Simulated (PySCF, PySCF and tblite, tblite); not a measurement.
# C₃H₁₁BNP: a path driven as rotation about a bond, and NMR exchange

Aim: the barrier and rate of rotation about a bond in C₃H₁₁BNP (`CC(C)B(N)P`), and what it does to NMR lines.

Programs: PySCF 2.14.0 with density-fitted response routines of our own, and tblite 0.8.0. All values are computed, except where a source is named. Atoms count from 0 throughout.

### 1 The molecule as given

17 atoms, charge 0, multiplicity 1; geometry from: force field or distance geometry start.

Bonds of the start (Å): B3–N4 1.50, B3–P5 1.93, C0–C1 1.52, C0–H6 1.11, C0–H7 1.11, C0–H8 1.11, C1–B3 1.61, C1–C2 1.52, C1–H9 1.13, C2–H10 1.12, C2–H11 1.10, C2–H12 1.11, N4–H13 1.05, N4–H14 1.05, P5–H15 1.45, P5–H16 1.46.

### 2 GFN2-xTB relaxation, start minimum

The job: settings as JSON, then the geometry in Å.

```
{"job": {"xc": "GFN2-xTB", "basis": "xTB", "kind": "relax"}, "charge": 0, "multiplicity": 1}
C     -1.340900    -1.087700    -0.433000
C     -0.408700    -0.250100     0.430900
C     -1.102300     0.988600     0.982600
B      0.908000     0.163300    -0.393200
N      0.785200     1.016400    -1.625600
P      2.646300    -0.442600     0.198400
H     -2.232400    -1.399700     0.157800
H     -1.696800    -0.491900    -1.302700
H     -0.829500    -2.003200    -0.795600
H     -0.096600    -0.879600     1.310700
H     -1.995500     0.693900     1.585800
H     -0.428600     1.570800     1.633500
H     -1.462800     1.645200     0.157600
H      1.220100     0.481500    -2.422700
H      1.371400     1.875900    -1.476800
H      2.225000    -1.818400     0.395800
H      2.431100    -0.050500     1.586700
```

Started as:

```console
$ OMP_NUM_THREADS=1 python ens_run.py task.json out
```

This one command runs the whole study; its stages follow in the order run.

The program printed:

```text
step      E/eV     max force
  0    -507.92953    1.413
  1    -508.10419    0.799
  2    -508.16675    0.387
  3    -508.17947    0.382
  4    -508.19193    0.292
  5    -508.19657    0.186
  6    -508.20085    0.129
  7    -508.20241    0.096
  8    -508.20373    0.101
  9    -508.20467    0.077
 10    -508.20568    0.075
 11    -508.20672    0.080
 12    -508.20796    0.083
 13    -508.20933    0.094
 14    -508.21075    0.080
 15    -508.21193    0.072
 16    -508.21270    0.071
 17    -508.21316    0.054
 18    -508.21350    0.046
 19    -508.21384    0.052
 20    -508.21426    0.083
 21    -508.21488    0.115
 22    -508.21595    0.151
 23    -508.21819    0.205
 24    -508.22291    0.491
 25    -508.23125    0.587
 26    -508.25591    1.125
 27    -508.27357    1.404
 28    -508.32877    1.511
 29    -508.37304    1.673
 30    -508.49375    1.157
 31    -508.59106    1.938
 32    -508.63330    2.381
 33    -508.78684    0.893
 34    -508.85511    1.423
 35    -508.93285    1.168
 36    -509.03597    0.983
 37    -509.08456    0.648
 38    -509.09666    0.558
 39    -509.11823    0.383
 40    -509.14166    0.288
 41    -509.15633    0.264
 42    -509.16827    0.291
 43    -509.17932    0.252
 44    -509.19048    0.205
 45    -509.19941    0.185
 46    -509.20493    0.134
 47    -509.20880    0.122
 48    -509.21123    0.112
 49    -509.21298    0.105
 50    -509.21481    0.090
 51    -509.21675    0.077
 52    -509.21827    0.091
 53    -509.21929    0.075
 54    -509.22003    0.058
 55    -509.22066    0.050
 56    -509.22110    0.040
 57    -509.22137    0.033
 58    -509.22163    0.042
 59    -509.22199    0.045
 60    -509.22238    0.034
 61    -509.22266    0.036
 62    -509.22283    0.044
 63    -509.22299    0.057
 64    -509.22325    0.070
 65    -509.22367    0.073
 66    -509.22410    0.059
 67    -509.22435    0.040
 68    -509.22448    0.031
 69    -509.22457    0.028
 70    -509.22472    0.032
 71    -509.22492    0.039
 72    -509.22514    0.033
 73    -509.22532    0.023
 74    -509.22544    0.023
 75    -509.22551    0.020
 76    -509.22556    0.020
 77    -509.22559    0.023
 78    -509.22563    0.026
 79    -509.22571    0.030
 80    -509.22582    0.033
 81    -509.22594    0.023
 82    -509.22604    0.024
 83    -509.22611    0.020
 84    -509.22618    0.019
 85    -509.22625    0.019
 86    -509.22630    0.016
 87    -509.22633    0.014
 88    -509.22636    0.014
 89    -509.22640    0.013
 90    -509.22644    0.015
 91    -509.22648    0.015
 92    -509.22651    0.013
 93    -509.22654    0.013
 94    -509.22659    0.018
 95    -509.22664    0.020
 96    -509.22672    0.024
 97    -509.22681    0.031
 98    -509.22693    0.034
 99    -509.22705    0.036
100    -509.22719    0.037
101    -509.22739    0.042
102    -509.22768    0.050
103    -509.22804    0.062
104    -509.22839    0.056
105    -509.22866    0.043
106    -509.22884    0.032
107    -509.22888    0.090
108    -509.22921    0.041
109    -509.22951    0.033
110    -509.23060    0.060
111    -509.23143    0.089
112    -509.23275    0.158
113    -509.22977    0.339
114    -509.23505    0.104
115    -509.23664    0.090
116    -509.23528    0.466
117    -509.24022    0.079
118    -509.24193    0.071
119    -509.23903    0.529
120    -509.24494    0.072
121    -509.24608    0.092
122    -509.24790    0.274
123    -509.24950    0.117
124    -509.25069    0.063
125    -509.25223    0.085
126    -509.25283    0.076
127    -509.25354    0.083
128    -509.25577    0.079
129    -509.25722    0.080
130    -509.25943    0.094
131    -509.26084    0.089
132    -509.26209    0.123
133    -509.26358    0.150
134    -509.26553    0.116
135    -509.27088    0.131
136    -509.27458    0.129
137    -509.27817    0.162
138    -509.28003    0.112
139    -509.28144    0.188
140    -509.28265    0.096
141    -509.28387    0.089
142    -509.28579    0.091
143    -509.28668    0.095
144    -509.28826    0.094
145    -509.28946    0.076
146    -509.29084    0.083
147    -509.29231    0.112
148    -509.29336    0.069
149    -509.29435    0.061
150    -509.29466    0.053
151    -509.29514    0.038
152    -509.29539    0.037
153    -509.29562    0.033
154    -509.29579    0.028
155    -509.29596    0.021
156    -509.29612    0.020
157    -509.29624    0.018
158    -509.29632    0.017
159    -509.29637    0.018
160    -509.29641    0.016
161    -509.29647    0.018
162    -509.29655    0.025
163    -509.29666    0.035
164    -509.29682    0.038
165    -509.29700    0.035
166    -509.29717    0.027
167    -509.29732    0.028
168    -509.29744    0.022
169    -509.29753    0.025
170    -509.29761    0.020
171    -509.29768    0.024
172    -509.29775    0.028
173    -509.29784    0.028
174    -509.29794    0.022
175    -509.29802    0.018
176    -509.29809    0.020
177    -509.29817    0.027
178    -509.29828    0.039
179    -509.29840    0.034
180    -509.29852    0.022
181    -509.29862    0.024
182    -509.29877    0.038
183    -509.29898    0.054
184    -509.29927    0.053
185    -509.29958    0.048
186    -509.29990    0.044
187    -509.30026    0.046
188    -509.30064    0.049
189    -509.30103    0.048
190    -509.30139    0.043
191    -509.30175    0.057
192    -509.30219    0.077
193    -509.30271    0.057
194    -509.30325    0.060
195    -509.30353    0.034
196    -509.30371    0.034
197    -509.30384    0.038
198    -509.30401    0.026
199    -509.30419    0.027
200    -509.30429    0.029
201    -509.30442    0.025
202    -509.30452    0.022
203    -509.30462    0.025
204    -509.30471    0.024
205    -509.30482    0.023
206    -509.30492    0.024
207    -509.30500    0.017
208    -509.30505    0.015
209    -509.30510    0.014
210    -509.30513    0.011
211    -509.30515    0.009
212    -509.30516    0.012
213    -509.30518    0.010
214    -509.30519    0.009
215    -509.30521    0.009
216    -509.30523    0.012
217    -509.30525    0.015
218    -509.30527    0.011
219    -509.30529    0.010
220    -509.30531    0.009
221    -509.30532    0.008
222    -509.30533    0.009
223    -509.30535    0.010
224    -509.30536    0.010
225    -509.30538    0.013
226    -509.30539    0.014
227    -509.30541    0.011
228    -509.30542    0.009
229    -509.30544    0.008
230    -509.30545    0.011
231    -509.30546    0.011
232    -509.30546    0.006
233    -509.30547    0.005
234    -509.30547    0.004
235    -509.30547    0.003
236    -509.30548    0.003
```

Run time: 1.4 s. Hardware: 1 thread of INTEL XEON PLATINUM 8581C at 2.10GHz, shared host.

Relaxing gained 1.376 eV and moved the atoms by 0.91 Å on average (rms).

### 3 Relaxed scan, rotation

The job: settings as JSON, then the geometry in Å.

```
{"job": {"xc": "GFN2-xTB", "basis": "xTB", "coordinate": [["t", [1, 3, 4, 13], 0.25], ["t", [1, 3, 4, 14], 0.25], ["t", [5, 3, 4, 13], 0.25], ["t", [5, 3, 4, 14], 0.25]], "kind": "drive"}, "charge": 0, "multiplicity": 1}
C     -1.232672    -1.278123    -0.188950
C     -0.467359    -0.132132     0.487595
C     -1.370168     1.101181     0.585830
B      0.922084     0.117483    -0.265620
N      1.245816     1.342666    -0.812154
P      2.137117    -1.352869    -0.520667
H     -2.139594    -1.519561     0.363282
H     -1.511630    -0.998944    -1.203155
H     -0.610656    -2.171010    -0.242438
H     -0.251586    -0.457730     1.514300
H     -2.284655     0.862302     1.126546
H     -0.867272     1.909358     1.113803
H     -1.649801     1.451279    -0.406439
H      2.096857     1.522674    -1.320112
H      0.639927     2.145892    -0.772719
H      2.038412    -1.874318     0.757552
H      3.298181    -0.656118    -0.226566
```

The program printed:

```text
point  coordinate     E/eV
  0     13.300     -509.25881
  1     27.600     -509.12333
  2     42.100     -508.91466
  3     57.100     -508.66200
  4     72.900     -508.45268
  5     89.100     -508.37158
  6    105.400     -508.44404
  7    121.300     -508.65042
  8    136.400     -508.90867
  9    150.800     -509.12017
 10    165.000     -509.25587
 11    179.200     -509.30298
```

It took 1.9 s on 1 thread of INTEL XEON PLATINUM 8581C at 2.10GHz, shared host.

The highest point is number 5, 20.5 kcal/mol above the first.

### 4 Nudged elastic band, leg 1

Changed since step 3:

```diff
@@ -1,2 +1,2 @@
-{"job": {"xc": "GFN2-xTB", "basis": "xTB", "coordinate": [["t", [1, 3, 4, 13], 0.25], ["t", [1, 3, 4, 14], 0.25], ["t", [5, 3, 4, 13], 0.25], ["t", [5, 3, 4, 14], 0.25]], "kind": "drive"}, "charge": 0, "multiplicity": 1}
+{"job": {"xc": "GFN2-xTB", "basis": "xTB", "kind": "neb"}, "charge": 0, "multiplicity": 1}
 C     -1.232672    -1.278123    -0.188950
```

The program printed:

```text
image   E - E0 / eV
  0       0.0000
  1       0.2058
  2       0.7431
  3       0.9328
  4       0.5461
  5       0.1060
  6       0.0000
```

Run time: 1.6 s. Hardware: 1 thread of INTEL XEON PLATINUM 8581C at 2.10GHz, shared host; peak memory 0.2 GiB.

The highest point is number 3, 21.5 kcal/mol above the first.

### 5 Saddle search, leg 1

The job: settings as JSON, then the geometry in Å.

```
{"job": {"xc": "GFN2-xTB", "basis": "xTB", "kind": "saddle"}, "charge": 0, "multiplicity": 1}
C     -1.199924    -1.267707    -0.268817
C     -0.452565    -0.143955     0.467799
C     -1.338699     1.101756     0.559734
B      0.970593     0.090943    -0.229927
N      1.365343     1.295270    -0.945804
P      2.204958    -1.344586    -0.322319
H     -2.130329    -1.508268     0.242901
H     -1.435921    -0.963039    -1.286595
H     -0.584203    -2.165581    -0.316018
H     -0.285538    -0.501930     1.493161
H     -2.285637     0.865125     1.042469
H     -0.847301     1.880599     1.140245
H     -1.554964     1.495786    -0.431786
H      0.747495     1.543221    -1.708646
H      1.441038     2.118021    -0.362005
H      2.041060    -1.865029     0.948015
H      3.344593    -0.630626    -0.022408
```

The program printed:

```text
step      E/eV     max force
  0    -508.37264   0.0516
  1    -508.37460   0.0447
  2    -508.37557   0.0439
  3    -508.37616   0.0504
  4    -508.37638   0.0123
  5    -508.37615   0.0781
  6    -508.37647   0.0065
  7    -508.37648   0.0000
lowest wavenumbers (cm-1): -542.4 33.3 148.0 177.0 211.2 212.1
```

Run time: 2.6 s. Hardware: 1 thread of INTEL XEON PLATINUM 8581C at 2.10GHz, shared host; peak memory 0.2 GiB.

Point group C1; 1 imaginary mode, 542i cm⁻¹, carried by H14, H13. Steps downhill from it reached both ends.

### 6 Saddle search, other pyramid

The job: settings as JSON, then the geometry in Å.

```
{"job": {"xc": "GFN2-xTB", "basis": "xTB", "kind": "saddle"}, "charge": 0, "multiplicity": 1}
C     -1.179459    -1.318471    -0.166320
C     -0.459038    -0.116953     0.463491
C     -1.375919     1.111061     0.434687
B      0.971423     0.108331    -0.221054
N      1.425765     1.374304    -0.779946
P      2.144647    -1.356261    -0.489753
H     -2.106042    -1.535003     0.362959
H     -1.419385    -1.110472    -1.207351
H     -0.545316    -2.204145    -0.135153
H     -0.286497    -0.369646     1.519742
H     -2.315746     0.901696     0.942797
H     -0.905699     1.959613     0.928621
H     -1.603921     1.393731    -0.591829
H      2.270579     1.726014    -0.346084
H      1.615743     1.337325    -1.773299
H      2.013450    -1.975378     0.739213
H      3.319024    -0.706130    -0.177299
```

The program printed:

```text
step      E/eV     max force
  0    -508.30044   0.5318
  1    -508.33951   0.1452
  2    -508.34268   0.0187
  3    -508.34272   0.0110
  4    -508.34272   0.0017
lowest wavenumbers (cm-1): -576.6 21.6 143.9 172.2 191.8 199.7
```

It took 2 s on 1 thread of INTEL XEON PLATINUM 8581C at 2.10GHz, shared host; peak memory 0.2 GiB.

Point group C1; 1 imaginary mode, 577i cm⁻¹, carried by H13, H14. Steps downhill from it reached both ends.

(Part 1 of 3 ends here.)

Hardware used for the timed runs behind this: one thread of Intel Xeon Platinum 8581C. The machines were shared with other jobs.
